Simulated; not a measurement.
# La4Y2O9: levels at named points, part 2 of 4

Aim: the gap, band edges and levels at named points of La4Y2O9.

DFT PBEsol, scalar-relativistic, plane waves, PAW. The steps go on from the part before.

## 3. Coarse relaxation

input.yaml reads:

```yaml
crystal:
  lattice:
    - [0.0, 0.0, 6.03641006]
    - [0.0, 6.72415664, 0.0]
    - [-5.82329047, -3.36207832, 0.0]
  atoms:
    - { symbol: "Y", position: [0.75376432, 0.33333333, 0.33333333] }
    - { symbol: La, position: [0.75376432, 1.0, 0.66666666] }
    - { symbol: La, position: [0.75376432, 0.66666666, 1.0] }
    - { symbol: "Y", position: [0.24623568, 0.66666667, 0.66666667] }
    - { symbol: La, position: [0.24623568, 0.33333334, 0.0] }
    - { symbol: La, position: [0.24623568, 0.0, 0.33333334] }
    - { symbol: O, position: [0.35410935, 0.33333333, 0.33333333] }
    - { symbol: O, position: [0.35410935, 1.0, 0.66666666] }
    - { symbol: O, position: [0.35410935, 0.66666666, 1.0] }
    - { symbol: O, position: [0.64589065, 0.66666667, 0.66666667] }
    - { symbol: O, position: [0.64589065, 0.33333334, 0.0] }
    - { symbol: O, position: [0.64589065, 0.0, 0.33333334] }
    - { symbol: O, position: [0.0, 0.33333333, 0.66666667] }
    - { symbol: O, position: [0.0, 0.0, 0.0] }
    - { symbol: O, position: [0.0, 0.66666667, 0.33333333] }
basis:
  ecutwfc: 420
kpoints:
  mp_grid: { grid: [4, 3, 3] }
hamiltonian:
  xc: pbesol
scf:
  occupations: { method: gaussian, width: 0.1 }
output:
  forces: true
  stress: true
  eigenvalues: true
relax:
  adjacent_minimum: "off"
  f_tol: 0.05
  max_steps: 80
  cell: { stress_tol: 0.5 }
```

Started as:

```console
dft run input.yaml --threads 4 --pin off --max-ram 10240MiB --backend cpu --events-out ev --progress --plain --runs-dir out
```

Output:

```text
Warning: RAYON_NUM_THREADS=4 ignored (pool sized by the plan → 4); use --threads N
[... 8 set-up lines as earlier in the session ...]
Crystal: 15 atoms, lattice volume = 236.366 Å³
Basis set: ecut = 420 eV, 4617 PW (Γ), exchange–correlation on 90×90×90 points (8 copies of the dense FFT grid, shifted against one another)
Bands: 75, of which v1, the nominal top of the filled ones, is band 60 counted from 1 (59 counted from 0)
[... 2 set-up lines as earlier in the session ...]
k-points: 14 of 36
[... 13 set-up lines as earlier in the session ...]
SCF iter   1: F=—  HF=-37311.659693 eV  |F-HF|=—  |Δ(HF+E_count)|=         —  Δρ=1.56e-2  dr2=5.28e-1  ethr=1.77e-3  ⟨swp⟩=6.3  Hψ=4090  notcnv=0
preconditioner: auto → Resta (q_TF=auto, 2.437 Å⁻¹)  ε∞=4.5  [insulator: Δε(μ)=3.675 eV  Ē_g=13.414 eV  σ=0.100 eV  W_gap=1.00  n_scr=70 (ndim 8)  ℏωp=25.1 eV  f_vac=0.022  D(μ)=0.00/eV (n_scr^D=0)  ε∞_Penn≈4.5]
SCF iter   2: F=—  HF=-37311.561124 eV  |F-HF|=—  |Δ(HF+E_count)|=   9.86e-2  Δρ=5.76e-3  dr2=5.76e-2  ethr=4.40e-4  ⟨swp⟩=2.9  Hψ=2028  notcnv=0  defer=129
SCF iter   3: F=—  HF=-37311.549297 eV  |F-HF|=—  |Δ(HF+E_count)|=   1.18e-2  Δρ=1.32e-3  dr2=3.82e-3  ethr=4.80e-5  ⟨swp⟩=2.1  Hψ=1706  notcnv=0  defer=129
SCF iter   4: F=—  HF=-37311.550116 eV  |F-HF|=—  |Δ(HF+E_count)|=   8.19e-4  Δρ=9.24e-4  dr2=1.90e-3  ethr=3.18e-6  ⟨swp⟩=2.0  Hψ=1647  notcnv=0  defer=129
SCF iter   5: F=—  HF=-37311.549826 eV  |F-HF|=—  |Δ(HF+E_count)|=   2.91e-4  Δρ=1.69e-4  dr2=6.98e-5  ethr=1.58e-6  ⟨swp⟩=2.0  Hψ=1379  notcnv=0  defer=129
SCF iter   6: F=—  HF=-37311.549686 eV  |F-HF|=—  |Δ(HF+E_count)|=   1.40e-4  Δρ=4.68e-5  dr2=6.27e-6  ethr=5.82e-8  ⟨swp⟩=2.0  Hψ=1699  notcnv=0  defer=86
SCF iter   7: F=—  HF=-37311.549688 eV  |F-HF|=—  |Δ(HF+E_count)|=   1.74e-6  Δρ=2.42e-5  dr2=1.62e-6  ethr=5.23e-9  ⟨swp⟩=2.0  Hψ=1682  notcnv=0  defer=86
SCF iter   8: F=—  HF=-37311.549689 eV  |F-HF|=—  |Δ(HF+E_count)|=   1.28e-6  Δρ=3.12e-5  dr2=2.00e-6  ethr=1.35e-9  ⟨swp⟩=2.0  Hψ=1588  notcnv=0  defer=86
SCF iter   9: F=-37311.549688 eV  HF=-37311.549688 eV  |F-HF|=2.64e-8  |Δ(HF+E_count)|=   3.24e-7  Δρ=3.57e-6  dr2=3.61e-8  ethr=8.33e-11  ⟨swp⟩=16.5  Hψ=6361  notcnv=0
SCF 1 converged in 9 iterations: F = -37311.549688 eV  dr2 = 3.61e-8
relax step   1: F+E_penalty+E_count = -37311.54968849 eV  Δ(F+E_penalty+E_count) = +0.000e0 eV  max|allowed force component| = 1.153e0 eV/Å  Δτ_max = 0.0000 Å  P = -5.588 GPa  Ω = 236.366 Å³  (9 SCF iters, dr2 threshold 1.00e-7 eV, accepted)
Crystal: 15 atoms, lattice volume = 220.498 Å³
Basis set: ecut = 420 eV, 4283 PW (Γ), exchange–correlation on 90×90×90 points (8 copies of the dense FFT grid, shifted against one another)
Initial density: handed on by an earlier stage of this run
Initial wavefunctions: those handed on with the density
iter 1 solved again at ethr=3.21e-4 eV; its pass at ethr=3.10e-3 eV (dr2=3.86e-1 eV) is discarded
SCF iter   1: F=—  HF=-37312.262344 eV  |F-HF|=—  |Δ(HF+E_count)|=         —  Δρ=1.36e-2  dr2=3.87e-1  ethr=3.21e-4  ⟨swp⟩=2.1  Hψ=6536  notcnv=0
preconditioner: auto → Resta (q_TF=auto, 2.465 Å⁻¹)  ε∞=4.6  [insulator: Δε(μ)=3.955 eV  Ē_g=13.670 eV  σ=0.100 eV  W_gap=1.00  n_scr=70 (ndim 8)  ℏωp=26.0 eV  f_vac=0.007  D(μ)=0.00/eV (n_scr^D=0)  ε∞_Penn≈4.6]
SCF iter   2: F=—  HF=-37312.181746 eV  |F-HF|=—  |Δ(HF+E_count)|=   8.06e-2  Δρ=6.15e-3  dr2=8.44e-2  ethr=3.21e-4  ⟨swp⟩=4.0  Hψ=1908  notcnv=0
SCF iter   3: F=—  HF=-37312.166959 eV  |F-HF|=—  |Δ(HF+E_count)|=   1.48e-2  Δρ=3.28e-3  dr2=2.24e-2  ethr=7.03e-5  ⟨swp⟩=2.4  Hψ=1785  notcnv=0
SCF iter   4: F=—  HF=-37312.163183 eV  |F-HF|=—  |Δ(HF+E_count)|=   3.78e-3  Δρ=7.73e-4  dr2=1.21e-3  ethr=1.86e-5  ⟨swp⟩=2.0  Hψ=1776  notcnv=0
SCF iter   5: F=—  HF=-37312.163295 eV  |F-HF|=—  |Δ(HF+E_count)|=   1.13e-4  Δρ=4.38e-4  dr2=3.70e-4  ethr=1.01e-6  ⟨swp⟩=2.0  Hψ=1734  notcnv=0
SCF iter   6: F=—  HF=-37312.163268 eV  |F-HF|=—  |Δ(HF+E_count)|=   2.74e-5  Δρ=1.44e-4  dr2=5.52e-5  ethr=3.08e-7  ⟨swp⟩=2.0  Hψ=1616  notcnv=0
SCF iter   7: F=—  HF=-37312.163290 eV  |F-HF|=—  |Δ(HF+E_count)|=   2.18e-5  Δρ=3.21e-5  dr2=3.40e-6  ethr=4.60e-8  ⟨swp⟩=2.0  Hψ=1544  notcnv=0  defer=1
SCF iter   8: F=-37312.163292 eV  HF=-37312.163293 eV  |F-HF|=8.66e-7  |Δ(HF+E_count)|=   3.12e-6  Δρ=2.41e-5  dr2=1.16e-6  ethr=1.25e-9  ⟨swp⟩=15.9  Hψ=6336  notcnv=0
SCF 2 converged in 8 iterations: F = -37312.163292 eV  dr2 = 1.16e-6
relax step   2: F+E_penalty+E_count = -37312.16329189 eV  Δ(F+E_penalty+E_count) = -6.136e-1 eV  max|allowed force component| = 5.463e-1 eV/Å  Δτ_max = 0.1979 Å  P = +3.929 GPa  Ω = 220.498 Å³  energy of the carried Pulay correction = +4.932e-2 eV  (8 SCF iters, dr2 threshold 1.50e-6 eV, accepted)
Crystal: 15 atoms, lattice volume = 227.148 Å³
Basis set: ecut = 420 eV, 4375 PW (Γ), exchange–correlation on 90×90×90 points (8 copies of the dense FFT grid, shifted against one another)
iter 1 solved again at ethr=6.56e-5 eV; its pass at ethr=3.10e-3 eV (dr2=7.87e-2 eV) is discarded
SCF iter   1: F=—  HF=-37312.302059 eV  |F-HF|=—  |Δ(HF+E_count)|=         —  Δρ=5.84e-3  dr2=7.80e-2  ethr=6.56e-5  ⟨swp⟩=1.4  Hψ=5908  notcnv=0
preconditioner: auto → Resta (q_TF=auto, 2.453 Å⁻¹)  ε∞=4.6  [insulator: Δε(μ)=3.822 eV  Ē_g=13.481 eV  σ=0.100 eV  W_gap=1.00  n_scr=70 (ndim 8)  ℏωp=25.6 eV  f_vac=0.019  D(μ)=0.00/eV (n_scr^D=0)  ε∞_Penn≈4.6]
SCF iter   2: F=—  HF=-37312.284436 eV  |F-HF|=—  |Δ(HF+E_count)|=   1.76e-2  Δρ=2.62e-3  dr2=1.52e-2  ethr=6.50e-5  ⟨swp⟩=2.0  Hψ=1491  notcnv=0
SCF iter   3: F=—  HF=-37312.281254 eV  |F-HF|=—  |Δ(HF+E_count)|=   3.18e-3  Δρ=1.40e-3  dr2=4.24e-3  ethr=1.27e-5  ⟨swp⟩=2.1  Hψ=1653  notcnv=0
SCF iter   4: F=—  HF=-37312.280531 eV  |F-HF|=—  |Δ(HF+E_count)|=   7.23e-4  Δρ=3.17e-4  dr2=2.41e-4  ethr=3.53e-6  ⟨swp⟩=2.1  Hψ=1674  notcnv=0
SCF iter   5: F=—  HF=-37312.280340 eV  |F-HF|=—  |Δ(HF+E_count)|=   1.91e-4  Δρ=1.71e-4  dr2=6.66e-5  ethr=2.01e-7  ⟨swp⟩=2.0  Hψ=1800  notcnv=0
SCF iter   6: F=—  HF=-37312.280335 eV  |F-HF|=—  |Δ(HF+E_count)|=   4.80e-6  Δρ=6.57e-5  dr2=9.35e-6  ethr=5.55e-8  ⟨swp⟩=2.0  Hψ=1641  notcnv=0
SCF iter   7: F=-37312.280340 eV  HF=-37312.280339 eV  |F-HF|=3.33e-7  |Δ(HF+E_count)|=   4.41e-6  Δρ=1.67e-5  dr2=7.23e-7  ethr=1.25e-9  ⟨swp⟩=13.0  Hψ=6003  notcnv=0
SCF 3 converged in 7 iterations: F = -37312.280340 eV  dr2 = 7.23e-7
relax step   3: F+E_penalty+E_count = -37312.28033967 eV  Δ(F+E_penalty+E_count) = -1.170e-1 eV  max|allowed force component| = 2.234e-1 eV/Å  Δτ_max = 0.0554 Å  P = -0.386 GPa  Ω = 227.148 Å³  energy of the carried Pulay correction = +2.824e-2 eV  (7 SCF iters, dr2 threshold 1.50e-6 eV, accepted)
[... 10 lines left out ...]
relax step   4: F+E_penalty+E_count = -37312.30290053 eV  Δ(F+E_penalty+E_count) = -2.256e-2 eV  max|allowed force component| = 2.001e-1 eV/Å  Δτ_max = 0.0592 Å  P = -0.228 GPa  Ω = 226.236 Å³  energy of the carried Pulay correction = +3.109e-2 eV  (6 SCF iters, dr2 threshold 1.50e-6 eV, accepted)
[... 11 lines left out ...]
relax step   5: F+E_penalty+E_count = -37312.31336851 eV  Δ(F+E_penalty+E_count) = -1.047e-2 eV  max|allowed force component| = 6.206e-2 eV/Å  Δτ_max = 0.0296 Å  P = +0.191 GPa  Ω = 225.904 Å³  energy of the carried Pulay correction = +3.214e-2 eV  (6 SCF iters, dr2 threshold 1.50e-6 eV, accepted)
[... 11 lines left out ...]
relax step   6: F+E_penalty+E_count = -37312.31366353 eV  Δ(F+E_penalty+E_count) = -2.950e-4 eV  max|allowed force component| = 4.288e-2 eV/Å  Δτ_max = 0.0060 Å  P = -0.045 GPa  Ω = 226.096 Å³  energy of the carried Pulay correction = +3.154e-2 eV  (6 SCF iters, dr2 threshold 2.41e-7 eV, accepted)
Basis set: ecut = 420 eV, 4395 PW (Γ), exchange–correlation on 80×90×90 points (8 copies of the dense FFT grid, shifted against one another)
Initial wavefunctions: pseudopotential atomic-orbital guess (no wavefunctions were taken with the density)
iter 1 solved again at ethr=9.45e-8 eV; its pass at ethr=3.10e-3 eV (dr2=1.13e-4 eV) is discarded
SCF iter   1: F=—  HF=-37312.288776 eV  |F-HF|=—  |Δ(HF+E_count)|=         —  Δρ=3.08e-4  dr2=3.22e-5  ethr=9.45e-8  ⟨swp⟩=7.0  Hψ=7548  notcnv=0
preconditioner: auto → Resta (q_TF=auto, 2.455 Å⁻¹)  ε∞=4.6  [insulator: Δε(μ)=3.903 eV  Ē_g=13.479 eV  σ=0.100 eV  W_gap=1.00  n_scr=70 (ndim 8)  ℏωp=25.7 eV  f_vac=0.016  D(μ)=0.00/eV (n_scr^D=0)  ε∞_Penn≈4.6]
SCF iter   2: F=—  HF=-37312.288809 eV  |F-HF|=—  |Δ(HF+E_count)|=   3.38e-5  Δρ=1.48e-4  dr2=1.17e-5  ethr=2.68e-8  ⟨swp⟩=2.0  Hψ=1722  notcnv=0
SCF iter   3: F=—  HF=-37312.288615 eV  |F-HF|=—  |Δ(HF+E_count)|=   1.95e-4  Δρ=6.99e-5  dr2=1.40e-6  ethr=9.73e-9  ⟨swp⟩=2.0  Hψ=1428  notcnv=0
SCF iter   4: F=—  HF=-37312.288617 eV  |F-HF|=—  |Δ(HF+E_count)|=   2.36e-6  Δρ=5.78e-6  dr2=5.49e-8  ethr=1.17e-9  ⟨swp⟩=2.0  Hψ=1743  notcnv=0
SCF iter   5: F=-37312.288617 eV  HF=-37312.288617 eV  |F-HF|=2.49e-9  |Δ(HF+E_count)|=   6.27e-9  Δρ=2.17e-6  dr2=6.75e-9  ethr=1.25e-11  ⟨swp⟩=9.9  Hψ=4128  notcnv=0
SCF 7 converged in 5 iterations: F = -37312.288617 eV  dr2 = 6.75e-9
relax step   7: F+E_penalty+E_count = -37312.28861692 eV  Δ(F+E_penalty+E_count) = +2.505e-2 eV  max|allowed force component| = 4.293e-2 eV/Å  Δτ_max = 0.0000 Å  P = -0.256 GPa  Ω = 226.096 Å³  stress off target by 2.83e-1 GPa  SCF on the basis re-selected at this cell (its energy is not comparable with the rows above)  (5 SCF iters)
basis re-selected at this cell: Δ(F+E_penalty+E_count) = +2.505e-2 eV, ΔP = -0.211 GPa vs the last step (what re-selecting the basis moved, of the pressure what is left beyond the Pulay correction that the steps carried, after the strain that the cell walked since its last selection, with what the two solves' SCF thresholds leave and, on support functions, any second-order correction that the steps lacked; it is no measure of the basis error at this ecutwfc). The dense FFT grid was sized anew with the basis: this SCF ran on 40×45×45 points, the steps before it on 45×45×45, so part of this shift can come from that change (see relax.cell in the input reference). This SCF's stress stands 2.83e-1 GPa from its target on what of the cell is left free (relax.cell.stress_tol is 5.00e-1 GPa) and its largest allowed force component is 4.29e-2 eV/Å (relax.f_tol is 5.00e-2 eV/Å): within both
SCF converged after 5 iterations
Free energy (F): -37312.288617 eV
Harris-Foulkes:  -37312.288617 eV  (|F-HF|=2.49e-9)
Internal energy: -37312.288617 eV  (E = F + TS)
E sigma→0 (E₀):  -37312.288617 eV
Fermi energy:    11.749219 eV
--- Per-component energies (eV) ---
  E_band       = -125.039802
  E_kinetic    = 2965.259076
  E_local      = -4955.517881  (includes V_loc(G=0)·N_el)
  E_nonlocal   = 928.708517
  E_hartree    = 1736.144656
  E_xc         = -1564.804644
  E_vxc        = -1842.924518  (∫ρ·V_xc dr)
  E_paw        = -28234.703175  (= ΣΔE_a)
  E_vpaw       = -692.875386  (= ΣTr[D̂ρ^β])
  E_aug_tail   = 0.021850  (compensation charges beyond the density's cutoff)
  E_ewald      = -8188.690190
  E_core_change = 1.293175  (= ΣΔE_core)
  E_smearing   = -0.000000  (= −TS)
  E_closure    = -0.000000  (closes the sum)
  Σ components = -37312.288617   (vs F -37312.288617, Δ=0.00e0)
--- Forces (eV/Å), atoms counted from 1 ---
  atom   1  Y      0.01469843    -0.00848614    -0.04293121
  atom   2  La    -0.00699776    -0.00523969    -0.02306290
  atom   3  La     0.00103883     0.00868009    -0.02306290
  atom   4  Y     -0.01469843     0.00848614     0.04293121
  atom   5  La    -0.00103883    -0.00868009     0.02306290
  atom   6  La     0.00699776     0.00523969     0.02306290
  atom   7  O      0.01165396    -0.00672842    -0.01160596
  atom   8  O      0.00051400     0.00989714    -0.00244827
  atom   9  O     -0.00831417    -0.00539371    -0.00244827
  atom  10  O     -0.01165396     0.00672842     0.01160596
  atom  11  O      0.00831417     0.00539371     0.00244827
  atom  12  O     -0.00051400    -0.00989714     0.00244827
  atom  13  O     -0.00049705    -0.00086092     0.00000000
  atom  14  O      0.00000000     0.00000000     0.00000000
  atom  15  O      0.00049705     0.00086092     0.00000000
  max |Σ_I F_I| component: 4.77e-18 eV/Å
--- Stress (GPa, compression-positive) ---
       -0.230384      -0.023119      -0.011622
       -0.023119      -0.257079       0.006710
       -0.011622       0.006710      -0.280787
  P = ⅓ Tr σ = -0.2561 GPa (-2.561 kbar)
--- Band table (eV; the first three rows and the last of 14) ---
  k-point 0: bands = ["-29.7173", "-29.6895", "-19.7726", "-19.5643", "-19.5337", "-19.5292", "-10.4442", "-10.1773", "-10.1683", "-10.1317", "-10.0731", "-9.8146", "-7.0116", "-6.9843", "-6.8167", "-6.7594", "-6.4827", "-5.8394", "-5.6938", "-5.5122", "-5.4205", "-3.7455", "-3.6847", "-3.4585", "-3.3967", "-3.1865", "-3.1102", "-3.0751", "-2.7544", "-1.8330", "-1.8328", "-1.8259", "-1.7785", "7.2826", "7.3098", "7.3140", "7.3311", "7.4458", "7.4832", "7.8354", "7.8777", "8.0027", "8.0472", "8.2458", "8.2598", "8.2892", "8.2923", "8.3100", "8.5020", "8.8401", "8.8852", "8.9028", "8.9231", "8.9806", "8.9944", "9.3874", "9.3916", "9.6745", "9.7302", "9.7611", "13.6993", "13.7333", "14.2694", "14.3092", "14.3682", "14.6825", "14.8428", "14.9034", "14.9831", "15.0127", "15.1587", "15.1617", "15.2967", "15.3143", "15.3476"]
  k-point 1: bands = ["-29.7171", "-29.6896", "-19.7297", "-19.6190", "-19.5485", "-19.5060", "-10.4270", "-10.1913", "-10.1467", "-10.1150", "-10.0672", "-9.8299", "-7.0581", "-6.9993", "-6.8536", "-6.6393", "-6.4568", "-6.1560", "-5.6214", "-5.4875", "-5.4256", "-3.7588", "-3.5702", "-3.4352", "-3.2151", "-3.1118", "-3.0259", "-2.8932", "-2.5880", "-2.2698", "-1.9640", "-1.9175", "-1.8301", "6.9163", "7.1783", "7.3903", "7.5079", "7.5594", "7.6731", "7.6922", "7.7594", "7.7895", "7.8463", "8.0537", "8.1635", "8.3667", "8.4226", "8.5617", "8.7002", "8.7848", "8.8813", "8.9561", "9.0151", "9.1178", "9.2781", "9.3461", "9.3851", "9.4697", "9.5101", "9.6739", "13.8172", "13.9827", "14.2796", "14.4423", "14.6227", "14.7030", "14.8277", "15.0470", "15.1223", "15.1628", "15.2202", "15.2655", "15.2723", "15.3201", "15.3493"]
  k-point 2: bands = ["-29.7171", "-29.6896", "-19.6828", "-19.6616", "-19.5575", "-19.5032", "-10.4242", "-10.1699", "-10.1487", "-10.1180", "-10.0603", "-9.8303", "-7.2384", "-7.1201", "-6.7430", "-6.4615", "-6.2816", "-6.2733", "-5.7565", "-5.5300", "-5.3324", "-3.7782", "-3.5178", "-3.4628", "-3.2069", "-3.1302", "-3.0151", "-2.5983", "-2.4800", "-2.3182", "-2.1790", "-2.0071", "-1.8965", "6.7996", "7.1102", "7.2327", "7.5206", "7.6092", "7.6432", "7.7288", "7.8222", "7.9719", "7.9805", "8.1507", "8.1688", "8.3082", "8.4381", "8.4776", "8.5924", "8.7292", "8.8522", "8.9204", "8.9613", "9.1178", "9.3033", "9.3074", "9.4276", "9.5363", "9.5690", "9.6038", "13.8229", "13.9803", "14.0182", "14.6951", "14.7427", "14.7758", "15.0620", "15.0644", "15.1728", "15.2212", "15.2298", "15.2446", "15.2650", "15.3650", "15.3676"]
  k-point 13: bands = ["-29.7050", "-29.7017", "-19.6408", "-19.6357", "-19.5669", "-19.5618", "-10.4476", "-10.3590", "-10.1518", "-10.0890", "-9.9003", "-9.8652", "-7.1806", "-7.0990", "-6.7268", "-6.6693", "-6.3930", "-6.1684", "-5.5557", "-5.4998", "-5.3919", "-3.5266", "-3.4538", "-3.3958", "-3.3318", "-3.0754", "-2.9747", "-2.8399", "-2.5243", "-2.1795", "-2.1317", "-2.0966", "-1.7501", "6.5236", "6.9770", "7.0065", "7.0749", "7.3733", "7.4288", "7.5075", "7.5516", "7.6991", "7.8165", "7.9919", "8.0771", "8.2131", "8.3612", "8.4762", "8.5208", "8.7741", "9.0314", "9.0539", "9.0904", "9.3023", "9.4146", "9.4467", "9.5817", "9.6641", "9.7320", "9.7408", "14.4064", "14.4257", "14.4992", "14.5766", "14.6793", "14.8305", "14.8709", "15.0362", "15.0525", "15.0716", "15.1302", "15.2463", "15.2814", "15.3010", "15.3511"]
--- Relaxed structure (6 steps of the walk, 6 accepted, 1 SCFs on fresh bases) ---
  F+E_penalty+E_count = -37312.28861692 eV   max|allowed force component| = 4.293e-2 eV/Å   (the final SCF, on the basis selected at the relaxed cell)
  cell:  # Å, volume = 226.0955 Å³
    - [0.018374299313388562, -0.010608406654755641, 5.945523212401417]
    - [-0.0019895894608281824, 6.625415578827068, -0.011817054730397228]
    - [-5.738772996623837, -3.310984754397355, -0.011817054730397226]
  atoms:
    - { symbol: Y, position: [0.7501493972607732, 0.34324555880061214, 0.34324555880061214] }
    - { symbol: La, position: [0.7560438855941535, 0.9943468099480985, 0.6678422116261787] }
    - { symbol: La, position: [0.7560438855941535, 0.6678422116261787, 0.9943468099480983] }
    - { symbol: Y, position: [0.24985060273922693, 0.6567544411993881, 0.6567544411993878] }
    - { symbol: La, position: [0.24395611440584666, 0.3321577883738212, 0.005653190051901482] }
    - { symbol: La, position: [0.24395611440584666, 0.005653190051901506, 0.3321577883738211] }
    - { symbol: O, position: [0.3659380040602757, 0.34056293036351326, 0.34056293036351326] }
    - { symbol: O, position: [0.3459537110483993, 0.9899998333978889, 0.6659894735985338] }
    - { symbol: O, position: [0.3459537110483993, 0.6659894735985339, 0.9899998333978889] }
    - { symbol: O, position: [0.6340619959397243, 0.6594370696364867, 0.6594370696364865] }
    - { symbol: O, position: [0.6540462889516008, 0.33401052640146617, 0.010000166602111085] }
    - { symbol: O, position: [0.6540462889516008, 0.010000166602111032, 0.3340105264014661] }
    - { symbol: O, position: [-4.336808689942018e-19, 0.3535776361036051, 0.6464223638963946] }
    - { symbol: O, position: [-7.663378106012047e-20, -1.7588470848882823e-19, 1.985960211637957e-19] }
    - { symbol: O, position: [0.0, 0.6464223638963951, 0.35357763610360515] }
```

Wall time 48 s (4 threads of Intel Xeon at 2.70GHz, shared host); peak memory 0.95 GiB.

Relaxation path:

| step | E - E(step 1) (eV/cell) | largest force component (eV/Å) | pressure (GPa) | volume (Å³) |
| --- | --- | --- | --- | --- |
| 1 | 0.0000 | 1.1535 | -5.59 | 236.37 |
| 2 | -0.6136 | 0.5463 | 3.93 | 220.50 |
| 3 | -0.7307 | 0.2234 | -0.39 | 227.15 |
| 4 | -0.7532 | 0.2001 | -0.23 | 226.24 |
| 5 | -0.7637 | 0.0621 | 0.19 | 225.90 |
| 6 | -0.7640 | 0.0429 | -0.04 | 226.10 |
| 7 | -0.7389 | 0.0429 | -0.26 | 226.10 |

Step 1 is the start. Step 7 repeats the geometry before it on a plane-wave basis chosen anew for that cell, so its energy need not be comparable with the rows above.

Lengths and angles in the start's conventional setting:

|  | before | after | change |
| --- | --- | --- | --- |
| a (Å) | 6.724 | 6.629 | -1.4 % |
| b (Å) | 11.647 | 11.474 | -1.5 % |
| c (Å) | 6.036 | 5.946 | -1.5 % |
| β (°) | 90.00 | 90.41 | +0.5 % |
| volume (Å³/atom) | 15.76 | 15.07 | -4.3 % |
| shortest distance (Å) | 2.334 | 2.211 | -5.3 % |
| space group (0.01 Å) | C2/m | C2/m | same |

The run keeps the 4 symmetry operations of the start, so it could not have lowered the symmetry.

[end of part 2 of 4]
